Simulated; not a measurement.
# Ga2SbP: under pressure, part 3 of 4

Aim: for Ga2SbP, follow cell and modes under pressure.

DFT PBE, scalar-relativistic, plane waves, PAW. Earlier steps stand in the parts before. The cell was made up by rule, so the compound may not exist in this form.

## Step 4: The cell under 25 GPa

What is minimised here is the enthalpy; the energy can go up as the cell is squeezed.

The input, input.yaml:

```yaml
crystal:
  lattice:
    - [1.9934985168, 1.1509469053, 6.5736541632]
    - [-1.9934985168, 1.1509469053, 6.5736541632]
    - [0.0, -2.3018938106, 6.5736541632]
  atoms:
    - { symbol: Ga, position: [0.0077190815, 0.0077190815, 0.0077190815] }
    - { symbol: Ga, position: [0.4912494835, 0.4912494835, 0.4912494835] }
    - { symbol: Sb, position: [0.8766662082, 0.8766662082, 0.8766662082] }
    - { symbol: P, position: [0.3743652368, 0.3743652368, 0.3743652368] }
basis:
  ecutwfc: 420
kpoints:
  mp_grid: { grid: [12, 12, 12] }
hamiltonian:
  xc: pbe
scf:
  occupations: { method: fermi_dirac, width: 0.15 }
output:
  forces: true
  stress: true
  eigenvalues: true
relax:
  adjacent_minimum: "off"
  f_tol: 0.001
  max_steps: 60
  cell: { stress_tol: 0.02, p_target: 25.0 }
```

The run is started by

```sh
> dft run input.yaml --threads 2 --pin off --max-ram 6144MiB --backend cpu --events-out ev --progress --plain --runs-dir out
```

The log of the run:

```text
Warning: RAYON_NUM_THREADS=2 ignored (pool sized by the plan → 2); use --threads N
basis.fft_grid_basis auto: the FFT boxes are laid along the combinations [[1, 0, -1], [0, 1, -1], [0, 0, 1]] of the cell's own vectors, 3.987, 3.987 and 6.965 Å long. The dense box has 27×27×48 points. Along the cell's own vectors, as sized, it would have 48×48×48, 3.16 times as many. Of the 6 symmetry operations that the crystal satisfies within crystal.symmetry.tolerance (time reversal apart; of a slab, those that keep its plane) the dense box along the cell's own vectors carries 6, and the one as laid loses 4 of those. basis.fft_grid_basis: typed keeps the cell's own vectors: state it where this run's energies or levels are differenced outside the engine with another run's, or held beside a run that keeps those vectors.
band count auto-derived: 29 (N_el = 46.0; filled up to band 23; 28 by the electrons, moments and atoms)
[... 10 set-up lines as earlier in the session ...]
Crystal: 4 atoms, lattice volume = 90.496 Å³
Basis set: ecut = 420 eV, 1779 PW (Γ), FFT grids on a1−a3, a2−a3, a3, exchange–correlation on 54×54×96 points (8 copies of the dense FFT grid, shifted against one another)
Bands: 29, of which v1, the nominal top of the filled ones, is band 23 counted from 1 (22 counted from 0)
[... 1 set-up line as earlier in the session ...]
Space group: R3m (ITA 160), of the structure as read, at distance tolerance 4.5e-5 Å
k-points: 189 of 1728 (time reversal used)
[... 10 set-up lines as earlier in the session ...]
SCF iter   1: F=—  HF=-14806.833745 eV  |F-HF|=—  |Δ(HF+E_count)|=         —  Δρ=2.27e-3  dr2=1.54e-2  ethr=1.77e-3  ⟨swp⟩=6.7  Hψ=25279  notcnv=0
preconditioner: auto → Kerker (q_TF=auto, 2.437 Å⁻¹)  [metal: Δε(μ)=0.045 eV  Ē_g=14.494 eV  σ=0.150 eV  W_gap=0.07  n_scr=28 (ndim 8)  ℏωp=23.4 eV  f_vac=0.028  D(μ)=0.18/eV (n_scr^D=0)]
SCF iter   2: F=—  HF=-14806.828358 eV  |F-HF|=—  |Δ(HF+E_count)|=   5.39e-3  Δρ=1.41e-3  dr2=6.23e-3  ethr=3.36e-5  ⟨swp⟩=2.0  Hψ=10415  notcnv=0
SCF iter   3: F=—  HF=-14806.827570 eV  |F-HF|=—  |Δ(HF+E_count)|=   7.88e-4  Δρ=8.52e-4  dr2=2.17e-3  ethr=1.35e-5  ⟨swp⟩=2.0  Hψ=8473  notcnv=0
SCF iter   4: F=—  HF=-14806.826951 eV  |F-HF|=—  |Δ(HF+E_count)|=   6.19e-4  Δρ=4.50e-4  dr2=5.94e-4  ethr=4.71e-6  ⟨swp⟩=2.0  Hψ=8831  notcnv=0
SCF iter   5: F=—  HF=-14806.826851 eV  |F-HF|=—  |Δ(HF+E_count)|=   9.95e-5  Δρ=2.01e-4  dr2=1.44e-4  ethr=1.29e-6  ⟨swp⟩=2.3  Hψ=7089  notcnv=0
SCF iter   6: F=—  HF=-14806.826831 eV  |F-HF|=—  |Δ(HF+E_count)|=   2.02e-5  Δρ=9.01e-5  dr2=1.14e-5  ethr=3.12e-7  ⟨swp⟩=2.3  Hψ=7481  notcnv=0
SCF iter   7: F=—  HF=-14806.826833 eV  |F-HF|=—  |Δ(HF+E_count)|=   2.51e-6  Δρ=4.09e-5  dr2=2.39e-6  ethr=2.48e-8  ⟨swp⟩=2.0  Hψ=7999  notcnv=0
SCF iter   8: F=—  HF=-14806.826834 eV  |F-HF|=—  |Δ(HF+E_count)|=   6.32e-7  Δρ=3.21e-5  dr2=9.95e-7  ethr=5.20e-9  ⟨swp⟩=2.0  Hψ=8973  notcnv=0
SCF iter   9: F=—  HF=-14806.826834 eV  |F-HF|=—  |Δ(HF+E_count)|=   3.79e-7  Δρ=8.93e-6  dr2=1.42e-7  ethr=2.16e-9  ⟨swp⟩=2.0  Hψ=8986  notcnv=0
SCF iter  10: F=-14806.826834 eV  HF=-14806.826834 eV  |F-HF|=1.08e-8  |Δ(HF+E_count)|=   1.31e-7  Δρ=2.78e-6  dr2=1.43e-8  ethr=2.17e-10  ⟨swp⟩=7.1  Hψ=23568  notcnv=0
SCF 1 converged in 10 iterations: F = -14806.826834 eV  dr2 = 1.43e-8
relax step   1: F+E_penalty+E_count = -14806.82683383 eV  Δ(F+E_penalty+E_count) = +0.000e0 eV  max|allowed force component| = 4.148e-4 eV/Å  Δτ_max = 0.0000 Å  P = +7.997 GPa  Ω = 90.496 Å³  (10 SCF iters, dr2 threshold 1.00e-7 eV, accepted)
Crystal: 4 atoms, lattice volume = 78.071 Å³
Basis set: ecut = 420 eV, 1527 PW (Γ), FFT grids on a1−a3, a2−a3, a3, exchange–correlation on 54×54×96 points (8 copies of the dense FFT grid, shifted against one another)
[... 2 set-up lines as earlier in the session ...]
iter 1 solved again at ethr=9.63e-5 eV; its pass at ethr=3.10e-3 eV (dr2=4.43e-2 eV) is discarded
SCF iter   1: F=—  HF=-14805.563502 eV  |F-HF|=—  |Δ(HF+E_count)|=         —  Δρ=7.48e-3  dr2=4.46e-2  ethr=9.63e-5  ⟨swp⟩=1.8  Hψ=33067  notcnv=0
preconditioner: auto → Kerker (q_TF=auto, 2.498 Å⁻¹)  [metal: Δε(μ)=0.110 eV  Ē_g=15.110 eV  σ=0.150 eV  W_gap=0.18  n_scr=22 (ndim 8)  ℏωp=25.2 eV  f_vac=0.001  D(μ)=0.22/eV (n_scr^D=0)]
SCF iter   2: F=—  HF=-14805.559103 eV  |F-HF|=—  |Δ(HF+E_count)|=   4.40e-3  Δρ=4.65e-3  dr2=1.95e-2  ethr=9.63e-5  ⟨swp⟩=1.2  Hψ=5534  notcnv=0
SCF iter   3: F=—  HF=-14805.557869 eV  |F-HF|=—  |Δ(HF+E_count)|=   1.23e-3  Δρ=1.08e-3  dr2=1.44e-3  ethr=4.24e-5  ⟨swp⟩=2.1  Hψ=6958  notcnv=0
SCF iter   4: F=—  HF=-14805.558442 eV  |F-HF|=—  |Δ(HF+E_count)|=   5.74e-4  Δρ=8.99e-4  dr2=6.71e-4  ethr=3.14e-6  ⟨swp⟩=2.0  Hψ=8929  notcnv=0
SCF iter   5: F=—  HF=-14805.558362 eV  |F-HF|=—  |Δ(HF+E_count)|=   8.05e-5  Δρ=2.39e-4  dr2=5.52e-5  ethr=1.46e-6  ⟨swp⟩=2.0  Hψ=8929  notcnv=0
SCF iter   6: F=—  HF=-14805.558411 eV  |F-HF|=—  |Δ(HF+E_count)|=   4.89e-5  Δρ=7.21e-5  dr2=6.76e-6  ethr=1.20e-7  ⟨swp⟩=2.0  Hψ=9121  notcnv=0
SCF iter   7: F=—  HF=-14805.558414 eV  |F-HF|=—  |Δ(HF+E_count)|=   3.07e-6  Δρ=3.18e-5  dr2=1.57e-6  ethr=1.47e-8  ⟨swp⟩=2.0  Hψ=8204  notcnv=0
SCF iter   8: F=—  HF=-14805.558413 eV  |F-HF|=—  |Δ(HF+E_count)|=   4.17e-7  Δρ=2.16e-5  dr2=1.00e-6  ethr=8.70e-10  ⟨swp⟩=8.1  Hψ=28373  notcnv=0
SCF iter   9: F=-14805.558413 eV  HF=-14805.558413 eV  |F-HF|=2.76e-7  |Δ(HF+E_count)|=   1.81e-7  Δρ=1.05e-5  dr2=3.83e-7  ethr=8.70e-10  ⟨swp⟩=4.0  Hψ=20896  notcnv=0
SCF 2 converged in 9 iterations: F = -14805.558413 eV  dr2 = 3.83e-7
relax step   2: F+E_penalty+E_count = -14805.55841288 eV  Δ(F+E_penalty+E_count) = +1.268e0 eV  max|allowed force component| = 9.176e-1 eV/Å  Δτ_max = 0.0306 Å  P = +26.405 GPa  Ω = 78.071 Å³  energy of the carried Pulay correction = +3.461e-3 eV  (9 SCF iters, dr2 threshold 4.00e-7 eV, accepted)
Crystal: 4 atoms, lattice volume = 78.724 Å³
Basis set: ecut = 420 eV, 1545 PW (Γ), FFT grids on a1−a3, a2−a3, a3, exchange–correlation on 54×54×96 points (8 copies of the dense FFT grid, shifted against one another)
iter 1 solved again at ethr=2.08e-5 eV; its pass at ethr=3.10e-3 eV (dr2=9.55e-3 eV) is discarded
SCF iter   1: F=—  HF=-14805.706454 eV  |F-HF|=—  |Δ(HF+E_count)|=         —  Δρ=3.58e-3  dr2=9.70e-3  ethr=2.08e-5  ⟨swp⟩=2.0  Hψ=33277  notcnv=0
preconditioner: auto → Kerker (q_TF=auto, 2.495 Å⁻¹)  [metal: Δε(μ)=0.038 eV  Ē_g=15.073 eV  σ=0.150 eV  W_gap=0.06  n_scr=22 (ndim 8)  ℏωp=25.1 eV  f_vac=0.010  D(μ)=0.32/eV (n_scr^D=0)]
SCF iter   2: F=—  HF=-14805.705620 eV  |F-HF|=—  |Δ(HF+E_count)|=   8.35e-4  Δρ=1.98e-3  dr2=4.15e-3  ethr=2.08e-5  ⟨swp⟩=1.1  Hψ=5532  notcnv=0
SCF iter   3: F=—  HF=-14805.705161 eV  |F-HF|=—  |Δ(HF+E_count)|=   4.59e-4  Δρ=4.35e-4  dr2=3.39e-4  ethr=9.02e-6  ⟨swp⟩=3.0  Hψ=10482  notcnv=0
SCF iter   4: F=—  HF=-14805.705112 eV  |F-HF|=—  |Δ(HF+E_count)|=   4.89e-5  Δρ=2.67e-4  dr2=1.29e-4  ethr=7.38e-7  ⟨swp⟩=2.0  Hψ=8018  notcnv=0
SCF iter   5: F=—  HF=-14805.705073 eV  |F-HF|=—  |Δ(HF+E_count)|=   3.90e-5  Δρ=9.53e-5  dr2=3.61e-5  ethr=2.79e-7  ⟨swp⟩=2.2  Hψ=8383  notcnv=0
SCF iter   6: F=—  HF=-14805.705068 eV  |F-HF|=—  |Δ(HF+E_count)|=   4.96e-6  Δρ=3.66e-5  dr2=2.87e-6  ethr=7.85e-8  ⟨swp⟩=2.0  Hψ=6494  notcnv=0
SCF iter   7: F=-14805.705068 eV  HF=-14805.705068 eV  |F-HF|=5.86e-8  |Δ(HF+E_count)|=   8.67e-8  Δρ=1.13e-5  dr2=2.57e-7  ethr=8.70e-10  ⟨swp⟩=6.2  Hψ=28341  notcnv=0
SCF 3 converged in 7 iterations: F = -14805.705068 eV  dr2 = 2.57e-7
relax step   3: F+E_penalty+E_count = -14805.70506784 eV  Δ(F+E_penalty+E_count) = -1.467e-1 eV  max|allowed force component| = 1.029e-1 eV/Å  Δτ_max = 0.0466 Å  P = +24.540 GPa  Ω = 78.724 Å³  energy of the carried Pulay correction = +3.264e-3 eV  (7 SCF iters, dr2 threshold 4.00e-7 eV, accepted)
Crystal: 4 atoms, lattice volume = 78.370 Å³
Basis set: ecut = 420 eV, 1539 PW (Γ), FFT grids on a1−a3, a2−a3, a3, exchange–correlation on 54×54×96 points (8 copies of the dense FFT grid, shifted against one another)
iter 1 solved again at ethr=7.66e-7 eV; its pass at ethr=3.10e-3 eV (dr2=3.52e-4 eV) is discarded
SCF iter   1: F=—  HF=-14805.652263 eV  |F-HF|=—  |Δ(HF+E_count)|=         —  Δρ=8.55e-4  dr2=4.07e-4  ethr=7.66e-7  ⟨swp⟩=3.1  Hψ=30069  notcnv=0
preconditioner: auto → Kerker (q_TF=auto, 2.496 Å⁻¹)  [metal: Δε(μ)=0.008 eV  Ē_g=15.073 eV  σ=0.150 eV  W_gap=0.01  n_scr=22 (ndim 8)  ℏωp=25.2 eV  f_vac=0.008  D(μ)=0.38/eV (n_scr^D=0)]
SCF iter   2: F=—  HF=-14805.652225 eV  |F-HF|=—  |Δ(HF+E_count)|=   3.74e-5  Δρ=4.87e-4  dr2=1.67e-4  ethr=7.66e-7  ⟨swp⟩=1.1  Hψ=5505  notcnv=0
SCF iter   3: F=—  HF=-14805.652201 eV  |F-HF|=—  |Δ(HF+E_count)|=   2.44e-5  Δρ=1.00e-4  dr2=2.10e-5  ethr=3.62e-7  ⟨swp⟩=2.0  Hψ=9059  notcnv=0
SCF iter   4: F=—  HF=-14805.652196 eV  |F-HF|=—  |Δ(HF+E_count)|=   5.02e-6  Δρ=6.37e-5  dr2=9.32e-6  ethr=4.57e-8  ⟨swp⟩=2.0  Hψ=8499  notcnv=0
SCF iter   5: F=—  HF=-14805.652195 eV  |F-HF|=—  |Δ(HF+E_count)|=   1.14e-6  Δρ=2.35e-5  dr2=2.00e-6  ethr=2.03e-8  ⟨swp⟩=3.0  Hψ=9250  notcnv=0
SCF iter   6: F=-14805.652194 eV  HF=-14805.652195 eV  |F-HF|=9.73e-8  |Δ(HF+E_count)|=   2.20e-7  Δρ=8.76e-6  dr2=1.51e-7  ethr=8.70e-10  ⟨swp⟩=5.7  Hψ=25554  notcnv=0
SCF 4 converged in 6 iterations: F = -14805.652194 eV  dr2 = 1.51e-7
relax step   4: F+E_penalty+E_count = -14805.65219441 eV  Δ(F+E_penalty+E_count) = +5.287e-2 eV  max|allowed force component| = 6.170e-3 eV/Å  Δτ_max = 0.0119 Å  P = +25.029 GPa  Ω = 78.370 Å³  energy of the carried Pulay correction = +3.367e-3 eV  (6 SCF iters, dr2 threshold 4.00e-7 eV, accepted)
Crystal: 4 atoms, lattice volume = 78.386 Å³
iter 1 solved again at ethr=2.53e-9 eV; its pass at ethr=3.10e-3 eV (dr2=1.16e-6 eV) is discarded
SCF iter   1: F=—  HF=-14805.654654 eV  |F-HF|=—  |Δ(HF+E_count)|=         —  Δρ=4.38e-5  dr2=1.47e-6  ethr=2.53e-9  ⟨swp⟩=3.0  Hψ=29255  notcnv=0
preconditioner: auto → Kerker (q_TF=auto, 2.496 Å⁻¹)  [metal: Δε(μ)=0.056 eV  Ē_g=15.073 eV  σ=0.150 eV  W_gap=0.09  n_scr=22 (ndim 8)  ℏωp=25.2 eV  f_vac=0.008  D(μ)=0.39/eV (n_scr^D=0)]
SCF iter   2: F=—  HF=-14805.654651 eV  |F-HF|=—  |Δ(HF+E_count)|=   2.25e-6  Δρ=2.55e-5  dr2=5.69e-7  ethr=2.53e-9  ⟨swp⟩=1.1  Hψ=5521  notcnv=0
SCF iter   3: F=—  HF=-14805.654651 eV  |F-HF|=—  |Δ(HF+E_count)|=   7.19e-8  Δρ=7.36e-6  dr2=4.72e-8  ethr=1.24e-9  ⟨swp⟩=2.0  Hψ=7937  notcnv=0
SCF iter   4: F=—  HF=-14805.654651 eV  |F-HF|=—  |Δ(HF+E_count)|=   1.99e-8  Δρ=3.16e-6  dr2=1.23e-8  ethr=1.03e-10  ⟨swp⟩=2.0  Hψ=8908  notcnv=0
SCF iter   5: F=-14805.654651 eV  HF=-14805.654651 eV  |F-HF|=1.49e-10  |Δ(HF+E_count)|=   2.07e-9  Δρ=9.75e-7  dr2=1.39e-9  ethr=1.79e-11  ⟨swp⟩=6.0  Hψ=22745  notcnv=0
SCF 5 converged in 5 iterations: F = -14805.654651 eV  dr2 = 1.39e-9
relax step   5: F+E_penalty+E_count = -14805.65465130 eV  Δ(F+E_penalty+E_count) = -2.457e-3 eV  max|allowed force component| = 1.264e-3 eV/Å  Δτ_max = 0.0005 Å  P = +24.994 GPa  Ω = 78.386 Å³  energy of the carried Pulay correction = +3.362e-3 eV  (5 SCF iters, dr2 threshold 8.24e-9 eV, accepted)
Crystal: 4 atoms, lattice volume = 78.383 Å³
iter 1 solved again at ethr=3.46e-11 eV; its pass at ethr=3.10e-3 eV (dr2=1.59e-8 eV) is discarded
SCF iter   1: F=—  HF=-14805.654215 eV  |F-HF|=—  |Δ(HF+E_count)|=         —  Δρ=4.68e-6  dr2=1.24e-8  ethr=3.46e-11  ⟨swp⟩=3.2  Hψ=30244  notcnv=0
preconditioner: auto → Kerker (q_TF=auto, 2.496 Å⁻¹)  [metal: Δε(μ)=0.056 eV  Ē_g=15.074 eV  σ=0.150 eV  W_gap=0.09  n_scr=22 (ndim 8)  ℏωp=25.2 eV  f_vac=0.008  D(μ)=0.39/eV (n_scr^D=0)]
SCF iter   2: F=—  HF=-14805.654213 eV  |F-HF|=—  |Δ(HF+E_count)|=   2.06e-6  Δρ=2.77e-6  dr2=5.22e-9  ethr=2.69e-11  ⟨swp⟩=1.6  Hψ=5743  notcnv=0
SCF iter   3: F=—  HF=-14805.654213 eV  |F-HF|=—  |Δ(HF+E_count)|=  5.91e-10  Δρ=4.34e-7  dr2=2.67e-10  ethr=1.14e-11  ⟨swp⟩=2.0  Hψ=6287  notcnv=0
SCF iter   4: F=-14805.654213 eV  HF=-14805.654213 eV  |F-HF|=3.27e-11  |Δ(HF+E_count)|=  3.64e-11  Δρ=2.02e-7  dr2=5.10e-11  ethr=1.00e-12  ⟨swp⟩=5.9  Hψ=24297  notcnv=0
SCF 6 converged in 4 iterations: F = -14805.654213 eV  dr2 = 5.10e-11
relax step   6: F+E_penalty+E_count = -14805.65421273 eV  Δ(F+E_penalty+E_count) = +4.386e-4 eV  max|allowed force component| = 2.610e-4 eV/Å  Δτ_max = 0.0001 Å  P = +25.000 GPa  Ω = 78.383 Å³  energy of the carried Pulay correction = +3.363e-3 eV  (4 SCF iters, dr2 threshold 9.98e-11 eV, accepted)
Basis set: ecut = 420 eV, 1539 PW (Γ), FFT grids on a1−a3, a2−a3, a3, exchange–correlation on 54×54×90 points (8 copies of the dense FFT grid, shifted against one another)
[... 1 set-up line as earlier in the session ...]
iter 1 solved again at ethr=4.45e-7 eV; its pass at ethr=3.10e-3 eV (dr2=2.05e-4 eV) is discarded
SCF iter   1: F=—  HF=-14805.651043 eV  |F-HF|=—  |Δ(HF+E_count)|=         —  Δρ=1.70e-4  dr2=6.00e-6  ethr=4.45e-7  ⟨swp⟩=3.1  Hψ=40835  notcnv=0
SCF iter   2: F=—  HF=-14805.651042 eV  |F-HF|=—  |Δ(HF+E_count)|=   1.17e-6  Δρ=1.56e-4  dr2=8.19e-6  ethr=1.30e-8  ⟨swp⟩=2.0  Hψ=8899  notcnv=0
SCF iter   3: F=—  HF=-14805.651044 eV  |F-HF|=—  |Δ(HF+E_count)|=   1.94e-6  Δρ=3.97e-5  dr2=5.03e-7  ethr=1.30e-8  ⟨swp⟩=2.0  Hψ=8264  notcnv=0
SCF iter   4: F=—  HF=-14805.651042 eV  |F-HF|=—  |Δ(HF+E_count)|=   2.07e-6  Δρ=7.07e-6  dr2=3.26e-8  ethr=1.09e-9  ⟨swp⟩=2.0  Hψ=9023  notcnv=0
SCF iter   5: F=—  HF=-14805.651042 eV  |F-HF|=—  |Δ(HF+E_count)|=   7.55e-8  Δρ=1.78e-6  dr2=2.61e-9  ethr=7.08e-11  ⟨swp⟩=2.0  Hψ=9112  notcnv=0
SCF iter   6: F=—  HF=-14805.651042 eV  |F-HF|=—  |Δ(HF+E_count)|=  1.47e-10  Δρ=9.74e-7  dr2=6.33e-10  ethr=5.67e-12  ⟨swp⟩=2.0  Hψ=9108  notcnv=0
SCF iter   7: F=—  HF=-14805.651042 eV  |F-HF|=—  |Δ(HF+E_count)|=  3.75e-10  Δρ=3.06e-7  dr2=1.99e-10  ethr=1.38e-12  ⟨swp⟩=2.0  Hψ=9039  notcnv=0
SCF iter   8: F=—  HF=-14805.651042 eV  |F-HF|=—  |Δ(HF+E_count)|=  2.73e-11  Δρ=1.22e-7  dr2=2.89e-11  ethr=1.00e-12  ⟨swp⟩=1.4  Hψ=5710  notcnv=0
SCF iter   9: F=-14805.651042 eV  HF=-14805.651042 eV  |F-HF|=0.00e0  |Δ(HF+E_count)|=  1.82e-12  Δρ=3.06e-8  dr2=1.31e-12  ethr=1.00e-12  ⟨swp⟩=8.7  Hψ=28311  notcnv=0
SCF 7 converged in 9 iterations: F = -14805.651042 eV  dr2 = 1.31e-12
relax step   7: F+E_penalty+E_count = -14805.65104176 eV  Δ(F+E_penalty+E_count) = +3.171e-3 eV  max|allowed force component| = 4.424e-4 eV/Å  Δτ_max = 0.0000 Å  P = +24.989 GPa  Ω = 78.383 Å³  stress off target by 1.25e-2 GPa  SCF on the basis re-selected at this cell (its energy is not comparable with the rows above)  (9 SCF iters)
basis re-selected at this cell: Δ(F+E_penalty+E_count) = +3.171e-3 eV, ΔP = -0.011 GPa vs the last step (what re-selecting the basis moved, of the pressure what is left beyond the Pulay correction that the steps carried, after the strain that the cell walked since its last selection, with what the two solves' SCF thresholds leave and, on support functions, any second-order correction that the steps lacked; it is no measure of the basis error at this ecutwfc). The dense FFT grid was sized anew with the basis: this SCF ran on 27×27×45 points, the steps before it on 27×27×48, so part of this shift can come from that change (see relax.cell in the input reference). This SCF's stress stands 1.25e-2 GPa from its target on what of the cell is left free (relax.cell.stress_tol is 2.00e-2 GPa) and its largest allowed force component is 4.42e-4 eV/Å (relax.f_tol is 1.00e-3 eV/Å): within both
SCF converged after 9 iterations
Free energy (F): -14805.651042 eV
Harris-Foulkes:  -14805.651042 eV  (|F-HF|=0.00e0)
Internal energy: -14805.619871 eV  (E = F + TS)
E sigma→0 (E₀):  -14805.635457 eV
Entropy (-TS):   -0.031171 eV (-7.793 meV/atom)
Fermi energy:    11.222896 eV
--- Per-component energies (eV) ---
  E_band       = -198.523417
  E_kinetic    = 522.918398
  E_local      = -5738.561654  (includes V_loc(G=0)·N_el)
  E_nonlocal   = 1246.342604
  E_hartree    = 2687.010358
  E_xc         = -344.871845
  E_vxc        = -282.038463  (∫ρ·V_xc dr)
  E_paw        = -9120.801925  (= ΣΔE_a)
  E_vpaw       = -1321.204763  (= ΣTr[D̂ρ^β])
  E_aug_tail   = -0.000262  (compensation charges beyond the density's cutoff)
  E_ewald      = -4057.655546
  E_smearing   = -0.031171  (= −TS)
  E_closure    = 0.000000  (closes the sum)
  Σ components = -14805.651042   (vs F -14805.651042, Δ=0.00e0)
--- Forces (eV/Å), atoms counted from 1 ---
  atom   1  Ga     0.00000000    -0.00000000    -0.00024870
  atom   2  Ga     0.00000000     0.00000000    -0.00017878
  atom   3  Sb    -0.00000000    -0.00000000    -0.00001490
  atom   4  P      0.00000000     0.00000000     0.00044244
  max |Σ_I F_I| component: 6.17e-8 eV/Å
--- Stress (GPa, compression-positive) ---
       24.989680      -0.000000       0.000000
       -0.000000      24.989680      -0.000000
        0.000000      -0.000000      24.987520
  P = ⅓ Tr σ = 24.9890 GPa (249.890 kbar)
--- Band table (eV; the first three rows and the last of 189) ---
  k-point 0: bands = ["-18.0538", "-18.0473", "-18.0473", "-17.9962", "-17.9962", "-5.1063", "-5.0145", "-5.0145", "-4.8997", "-4.8997", "-4.5998", "-4.4627", "-4.4627", "-4.3849", "-4.3849", "-3.1683", "-0.6096", "2.6854", "8.5494", "8.5494", "10.2745", "11.4788", "11.5091", "11.5091", "13.3438", "13.6436", "13.6436", "14.6234", "15.0266"]
  k-point 1: bands = ["-18.0530", "-18.0476", "-18.0465", "-17.9964", "-17.9953", "-5.1073", "-5.0157", "-5.0107", "-4.9017", "-4.8993", "-4.5946", "-4.4700", "-4.4606", "-4.3870", "-4.3850", "-3.0778", "-0.5363", "2.7618", "7.8892", "8.4125", "10.1185", "10.5989", "11.1694", "12.0334", "13.4058", "13.6757", "14.0060", "14.6441", "15.3709"]
  k-point 2: bands = ["-18.0518", "-18.0475", "-18.0447", "-17.9971", "-17.9927", "-5.1130", "-5.0155", "-5.0008", "-4.9070", "-4.8979", "-4.5821", "-4.4882", "-4.4553", "-4.3923", "-4.3847", "-2.8116", "-0.3221", "2.9695", "6.6880", "8.0841", "8.9980", "9.6942", "10.5140", "12.4745", "13.4881", "14.0546", "14.5116", "14.8161", "16.1695"]
  k-point 188: bands = ["-18.0537", "-18.0473", "-18.0473", "-17.9962", "-17.9962", "-5.1101", "-5.0139", "-5.0139", "-4.8984", "-4.8984", "-4.5973", "-4.4647", "-4.4647", "-4.3851", "-4.3851", "-2.6777", "-1.7890", "5.6464", "6.1303", "8.6431", "8.6431", "10.9922", "10.9922", "11.5904", "14.1520", "14.3730", "14.3730", "15.5034", "15.5034"]
--- Relaxed structure (6 steps of the walk, 6 accepted, 1 SCFs on fresh bases) ---
  F+E_penalty+E_count = -14805.65104176 eV   max|allowed force component| = 4.424e-4 eV/Å   (the final SCF, on the basis selected at the relaxed cell)
  cell:  # Å, volume = 78.3831 Å³
    - [1.8915760111902424, 1.0921019192533257, 6.32388575623075]
    - [-1.8915760111902424, 1.0921019192533257, 6.32388575623075]
    - [1.3166026889169312e-34, -2.18420383850665, 6.32388575623075]
  atoms:
    - { symbol: Ga, position: [0.00852313929783975, 0.00852313929783975, 0.008523139297839748] }
    - { symbol: Ga, position: [0.4896198655251643, 0.4896198655251643, 0.4896198655251642] }
    - { symbol: Sb, position: [0.8785522552667862, 0.8785522552667862, 0.8785522552667862] }
    - { symbol: P, position: [0.37330474991020957, 0.37330474991020957, 0.3733047499102095] }
```

Run time: 4.2 min. Hardware: 2 threads of Intel Xeon Platinum 8175M at 2.50GHz (Skylake/Cascade Lake), shared host; peak memory 0.74 GiB.

Relaxation path:

| step | energy from step 1 (eV/cell) | largest force component (eV/Å) | pressure (GPa) | volume (Å³) |
| --- | --- | --- | --- | --- |
| 1 | 0.0000 | 0.0004 | 8.00 | 90.50 |
| 2 | 1.2684 | 0.9176 | 26.41 | 78.07 |
| 3 | 1.1218 | 0.1029 | 24.54 | 78.72 |
| 4 | 1.1746 | 0.0062 | 25.03 | 78.37 |
| 5 | 1.1722 | 0.0013 | 24.99 | 78.39 |
| 6 | 1.1726 | 0.0003 | 25.00 | 78.38 |
| 7 | 1.1758 | 0.0004 | 24.99 | 78.38 |

Step 1 is the start. Step 7 repeats the geometry before it on a plane-wave basis chosen anew for that cell, so its energy need not be comparable with the rows above.

Lengths and angles in the start's conventional setting:

«Before» is this run's own start.

|  | before | after | change |
| --- | --- | --- | --- |
| a (Å) | 3.987 | 3.783 | -5.1 % |
| b (Å) | 3.987 | 3.783 | -5.1 % |
| c (Å) | 19.721 | 18.972 | -3.8 % |
| volume (Å³/atom) | 22.62 | 19.60 | -13.4 % |
| shortest distance (Å) | 2.305 | 2.207 | -4.3 % |
| space group (0.01 Å) | R3m | R3m | same |

The run keeps the 6 symmetry operations of the start, so it could not have lowered the symmetry.

(Continued in part 4 of 4.)
